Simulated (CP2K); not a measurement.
# GeH2Br2 (SMILES [Br][GeH2][Br]): a chain of runs

Aim: a geometry optimisation (GFN0-xTB), then vibrational wavenumbers of GeH2Br2. 

The calculation is run with CP2K 2026.2.

5 further runs of the same task are left out: 4 that didn't finish, 1 set aside as unsound or not needed.

### Step 1. Starting point

The species is GeH2Br2 (5 atoms), meant as a singlet with charge 0. As SMILES, `[Br][GeH2][Br]`. All atoms were displaced at random from a relaxed shape. The run starts from this shape.

Bond lengths: Br1–Ge2 2.349 Å, Ge2–Br3 2.232 Å, Ge2–H4 1.558 Å, Ge2–H5 1.573 Å. Angles: Br1–Ge2–Br3 110.0°, Br1–Ge2–H4 106.4°, Br1–Ge2–H5 104.9°, Br3–Ge2–H4 109.8°, Br3–Ge2–H5 111.1°, H4–Ge2–H5 114.3°.

### Step 2. A geometry optimisation at GFN0-xTB (run 1)

molecule.xyz

```xyz
5

Br    -0.871929     0.426647     1.957966
Ge    -0.063076    -0.005301    -0.204273
Br     2.060198    -0.687372    -0.103748
H     -0.147741     1.341435    -0.982791
H     -0.996896    -1.139188    -0.767121
```

molecule.inp

```
&GLOBAL
  PROJECT_NAME molecule
  RUN_TYPE GEO_OPT
  PRINT_LEVEL LOW
&END GLOBAL

&FORCE_EVAL
  METHOD QS
  &DFT
    CHARGE 0
    MULTIPLICITY 1
    &QS
      METHOD XTB
      EPS_DEFAULT 1.0E-10
      &XTB
        GFN_TYPE 0
        CHECK_ATOMIC_CHARGES F
      &END XTB
    &END QS
    &POISSON
      PERIODIC NONE
      POISSON_SOLVER ANALYTIC
    &END POISSON
    &SCF
      SCF_GUESS ATOMIC
      EPS_SCF 1.0E-07
      MAX_SCF 150
      ADDED_MOS 2
      &DIAGONALIZATION
        ALGORITHM STANDARD
      &END DIAGONALIZATION
      &MIXING
        METHOD DIRECT_P_MIXING
        ALPHA 0.4
      &END MIXING
      &SMEAR ON
        METHOD FERMI_DIRAC
        ELECTRONIC_TEMPERATURE [K] 300
      &END SMEAR
    &END SCF
    &PRINT
      &MOMENTS
        PERIODIC F
        REFERENCE COM
        MAX_MOMENT 1
      &END MOMENTS
      &MULLIKEN OFF
      &END MULLIKEN
      &HIRSHFELD OFF
      &END HIRSHFELD
    &END PRINT
  &END DFT
  &SUBSYS
    &CELL
      ABC [angstrom] 13.1 12.5 12.9
      PERIODIC NONE
    &END CELL
    &TOPOLOGY
      COORD_FILE_NAME molecule.xyz
      COORD_FILE_FORMAT XYZ
      &CENTER_COORDINATES
      &END CENTER_COORDINATES
    &END TOPOLOGY
  &END SUBSYS
&END FORCE_EVAL

&MOTION
  &GEO_OPT
    OPTIMIZER BFGS
    MAX_ITER 100
    MAX_FORCE 1.0E-04
    RMS_FORCE 6.7E-05
  &END GEO_OPT
  &PRINT
    &TRAJECTORY
      &EACH
        GEO_OPT 1
      &END EACH
    &END TRAJECTORY
    &FORCES ON
      &EACH
        GEO_OPT 1
      &END EACH
    &END FORCES
    &RESTART OFF
    &END RESTART
    &RESTART_HISTORY OFF
    &END RESTART_HISTORY
  &END PRINT
&END MOTION
```

Launch:

```
$ OMP_NUM_THREADS=1 cp2k.psmp -i molecule.inp > molecule.out 2>&1
```

What it wrote:

```text
CP2K| version string:                                       CP2K version 2026.2
[...]
 GLOBAL| Method name                                                        CP2K
[...]
 GLOBAL| Run type                                                        GEO_OPT
[...]
                             - Atoms:                                          5
[...]
                             - Spherical basis functions:                     31
[...]
 Number of electrons:                                                         20
[...]
 ENERGY| Total FORCE_EVAL ( QS ) energy [hartree]            -10.554610205441829
[...]
 OPT| Step number                                                              0
[...]
 OPT| Total energy [hartree]                                      -10.5546102054
[...]
 OPT| Step number                                                              7
[...]
 OPT| Total energy [hartree]                                      -10.5594757918
[...]
 OPT| Step number                                                              8
[...]
 OPT| Total energy [hartree]                                      -10.5594758746
[...]
 ***                    GEOMETRY OPTIMIZATION COMPLETED                      ***
[...]
  Fermi energy:                                                -0.23342481944296
[...]
 TB_DIPOLE| Moment [Debye]          0.15900918      -0.03186285       0.24599855
 TB_DIPOLE| Derivative [a.u.]       0.00000000       0.00000000       0.00000000
 ENERGY| Total FORCE_EVAL ( QS ) energy [hartree]            -10.559475874555918
[...]
```

Run time: 0.88 s. Hardware: 1 thread of Intel Xeon 6975P-C (Granite Rapids), shared host; peak memory 0.18 GiB.

Step by step:

| step | energy from the first frame kept (eV) | largest force (eV/Å) |
| --- | --- | --- |
| 1 | 0.0000 | 0.4100 |
| 2 | -0.0249 | 0.1938 |
| 3 | -0.0279 | 0.0737 |
| 4 | -0.0283 | 0.0171 |
| 5 | -0.0283 | 0.0075 |
| 6 | -0.0283 | 0.0074 |
| 7 | -0.0283 | 0.0058 |
| 8 | -0.0283 | 0.0018 |
| 9 | -0.0283 | 0.0018 |

After the run. Bond lengths: Br1–Ge2 2.263 Å, Ge2–Br3 2.262 Å, Ge2–H4 1.515 Å, Ge2–H5 1.515 Å. Angles: Br1–Ge2–Br3 113.6°, Br1–Ge2–H4 109.7°, Br1–Ge2–H5 109.7°, Br3–Ge2–H4 109.7°, Br3–Ge2–H5 109.6°, H4–Ge2–H5 104.2°.

### Step 3. The harmonic vibrations at GFN0-xTB (run 2)

molecule.xyz

```xyz
5

Br     5.139647     6.585247     7.907673
Ge     5.947716     6.149739     5.839730
Br     8.096618     5.442100     5.837155
H      5.816619     7.383380     4.970827
H      5.071700     5.120137     5.156711
```

run.py

```python
import numpy as np
from ase.io import read
from ase.calculators.cp2k import CP2K
from ase.vibrations import Vibrations
from ase.thermochemistry import IdealGasThermo

atoms = read("molecule.xyz")
atoms.set_cell([13.0, 12.3, 12.9])
atoms.center()
cp2k_input = """
&FORCE_EVAL
 METHOD QS
 &DFT
  # Quickstep
  &QS
   METHOD XTB
   EPS_DEFAULT 1.0E-10
   &XTB
    GFN_TYPE 0
    CHECK_ATOMIC_CHARGES F
   &END XTB
  &END QS
  &POISSON
   PERIODIC NONE
   POISSON_SOLVER ANALYTIC
  &END POISSON
  # self-consistent field
  &SCF
   SCF_GUESS ATOMIC
   EPS_SCF 1.0E-08
   MAX_SCF 150
   ADDED_MOS 2
   &DIAGONALIZATION
    ALGORITHM STANDARD
   &END DIAGONALIZATION
   &MIXING
    METHOD DIRECT_P_MIXING
    ALPHA 0.4
   &END MIXING
   &SMEAR ON
    METHOD FERMI_DIRAC
    ELECTRONIC_TEMPERATURE [K] 300
   &END SMEAR
  &END SCF
  # extra output
  &PRINT
   &MOMENTS
    PERIODIC F
    REFERENCE COM
    MAX_MOMENT 1
   &END MOMENTS
   &MULLIKEN OFF
   &END MULLIKEN
   &HIRSHFELD OFF
   &END HIRSHFELD
  &END PRINT
 &END DFT
 # structure
 &SUBSYS
 &END SUBSYS
&END FORCE_EVAL
"""
calc = CP2K(command="cp2k.psmp -s", label="molecule", inp=cp2k_input, basis_set=None, basis_set_file=None, potential_file=None, pseudo_potential=None, xc=None, cutoff=None, max_scf=None, charge=None, uks=False,
            force_eval_method=None, print_level="LOW", poisson_solver=None, stress_tensor=False)
atoms.calc = calc
energy = atoms.get_potential_energy()
print(f"energy {energy:.6f} eV")
vib = Vibrations(atoms, delta=0.01)
vib.run()
vib.summary()
modes = vib.get_energies()[-9:]
thermo = IdealGasThermo(vib_energies=modes, potentialenergy=energy, atoms=atoms, geometry="nonlinear", symmetrynumber=2, spin=0, ignore_imag_modes=True)
thermo.get_gibbs_energy(temperature=200, pressure=101325.0)
```

Launch:

```
$ OMP_NUM_THREADS=1 python run.py
```

What it wrote:

```text
energy -287.337951 eV
---------------------
  #    meV     cm^-1
---------------------
  0    0.6i      4.9i
  1    0.2i      1.7i
  2    0.2i      1.5i
  3    0.0i      0.0i
  4    0.0       0.0
  5    0.0       0.0
  6   11.2      90.3
  7   33.6     271.2
  8   34.5     278.3
  9   47.9     386.1
 10   74.2     598.2
 11   80.6     649.8
 12  103.9     838.3
 13  257.6    2077.9
 14  264.9    2136.9
---------------------
Zero-point energy: 0.454 eV
Enthalpy components at T = 200.00 K:
===============================
Enthalpy components at T = 200.00 K:
===============================
E_pot               -287.338 eV
E_ZPE                  0.454 eV
Cv_trans (0->T)        0.026 eV
Cv_rot (0->T)          0.026 eV
Cv_vib (0->T)          0.028 eV
-------------------------------
U                   -286.804 eV
===============================
(C_v -> C_p)           0.017 eV
-------------------------------
H                   -286.786 eV
===============================

Entropy components at T = 200.00 K and P = 101325.0 Pa:
=================================================
{"":15s}{"S":13s}     {"T*S:13s}
S_trans (1 bar)    0.0017476 eV/K        0.350 eV
S_rot              0.0011367 eV/K        0.227 eV
S_elec             0.0000000 eV/K        0.000 eV
S_vib              0.0002391 eV/K        0.048 eV
S (1 bar -> P)    -0.0000011 eV/K       -0.000 eV
-------------------------------------------------
S                  0.0031222 eV/K        0.624 eV
=================================================

Free energy components at T = 200.00 K and P = 101325.0 Pa:
=======================
    H       -286.786 eV
 -T*S         -0.624 eV
-----------------------
    G       -287.411 eV
=======================
```

molecule.out:

```text
CP2K| version string:                                       CP2K version 2026.2
 CP2K| Input file name                                              molecule.inp

 GLOBAL| Basis set file name                                           BASIS_SET
 GLOBAL| Potential file name                                           POTENTIAL
 GLOBAL| Coordinate file name                                      __STD_INPUT__
 GLOBAL| Method name                                                        CP2K
 GLOBAL| Project name                                                   molecule
 GLOBAL| Run type                                                   ENERGY_FORCE
 GLOBAL| FFT library                                                       FFTW3
 GLOBAL| Diagonalization library                                       ScaLAPACK
 GLOBAL| Global print level                                                  LOW
 GLOBAL| Total number of message passing processes                             1
 GLOBAL| Number of threads for this process                                    1
 GLOBAL| CPU model name                                 Intel(R) Xeon(R) 6975P-C

 GENERATE|  Preliminary Number of Bonds generated:                             0
 GENERATE|  Achieved consistency in connectivity generation.

[... 3 lines left out ...]
 *** WARNING in qs_kind_types.F:2330 :: Information provided in the input ***
[... 69 lines left out ...]
  SRB Correction energy:                                        0.00000000000000
[... 34 lines left out ...]
  Fermi energy:                                                -0.23264930411288
[... 36 lines left out ...]
 TB_DIPOLE| Moment [a.u.]           0.05888834      -0.00813840       0.10145952
[... 50 lines left out ...]
  Repulsive potential energy:                                   0.02888000722388
[... 34 lines left out ...]
  Electronic entropic energy:                                  -0.00000000000000
[... 36 lines left out ...]
 TB_DIPOLE| Ref. Point [Bohr]      11.92998826      11.25542975      12.37331155
[... 50 lines left out ...]
  Core Hamiltonian energy:                                    -10.45406076334802
[... 34 lines left out ...]
  Dispersion energy:                                           -0.00132941444033
[... 36 lines left out ...]
 TB_DIPOLE| Dipole type                                             non-periodic
[... 34 lines left out ...]
 TB_DIPOLE| Derivative [a.u.]       0.00000000       0.00000000       0.00000000
[... 15 lines left out ...]
 Diagonalization                       Time:      0.00            -10.5594544548
  Core Hamiltonian energy:                                    -10.45444199190728
  Repulsive potential energy:                                   0.02889832122743
  SRB Correction energy:                                        0.00000000000000
  Charge equilibration energy:                                 -0.13258141007844
  Dispersion energy:                                           -0.00132937407873
  Electronic entropic energy:                                  -0.00000000000000
  Fermi energy:                                                -0.23213402447116

  Total energy:                                               -10.55945445483702

 TB_DIPOLE| Dipole type                                             non-periodic
 TB_DIPOLE| Ref. Point [Bohr]      11.92940279      11.25542975      12.37331155
 TB_DIPOLE| Moment [a.u.]           0.09065454      -0.02133341       0.09129844
 TB_DIPOLE| Moment [Debye]          0.23042082      -0.05422410       0.23205747
 TB_DIPOLE| Derivative [a.u.]       0.00000000       0.00000000       0.00000000
 EEQ| Molecular solver time[s]                                             0.000
 EEQ| Molecular solver time[s]                                             0.000

 ENERGY| Total FORCE_EVAL ( QS ) energy [hartree]            -10.559454454837024
 EEQ| Molecular solver time[s]                                             0.000

 Extrapolation method: ASPC

 Number of electrons:                                                         20
 Number of occupied orbitals:                                                 10
 Number of molecular orbitals:                                                12

 Number of orbital functio
```

Wall time 1.7 s (1 thread of Intel Xeon 6975P-C (Granite Rapids), shared host); peak memory 0.19 GiB.

### Step 4. Summary of results

| quantity | value |
| --- | --- |
| run 1, GFN0-xTB: total energy at the end | -10.55948 Eh |
| run 1, GFN0-xTB: dipole moment (from atomic charges alone) | 0.29 D |
| run 1, GFN0-xTB: dispersion energy | -3.49 kJ/mol |
| run 2, GFN0-xTB: total energy | -10.55947 Eh |
| run 2, GFN0-xTB: lowest harmonic wavenumber | 90 cm⁻¹ |
| run 2, GFN0-xTB: highest harmonic wavenumber | 2137 cm⁻¹ |
| run 2, GFN0-xTB: zero-point energy | 43.8 kJ/mol |
| run 2, GFN0-xTB: ideal-gas entropy at 200 K (symmetry number 2 as used) | 72.0 cal/(mol K) |

What this shows: The dipole (run 1, GFN0-xTB) comes from point charges on the atoms alone, without atomic dipoles, so it is partial. The optimisation (run 1, GFN0-xTB) took 8 steps and changed the energy by -0.132 eV. All 9 modes (run 2, GFN0-xTB) are real, so the shape is a minimum at this level.
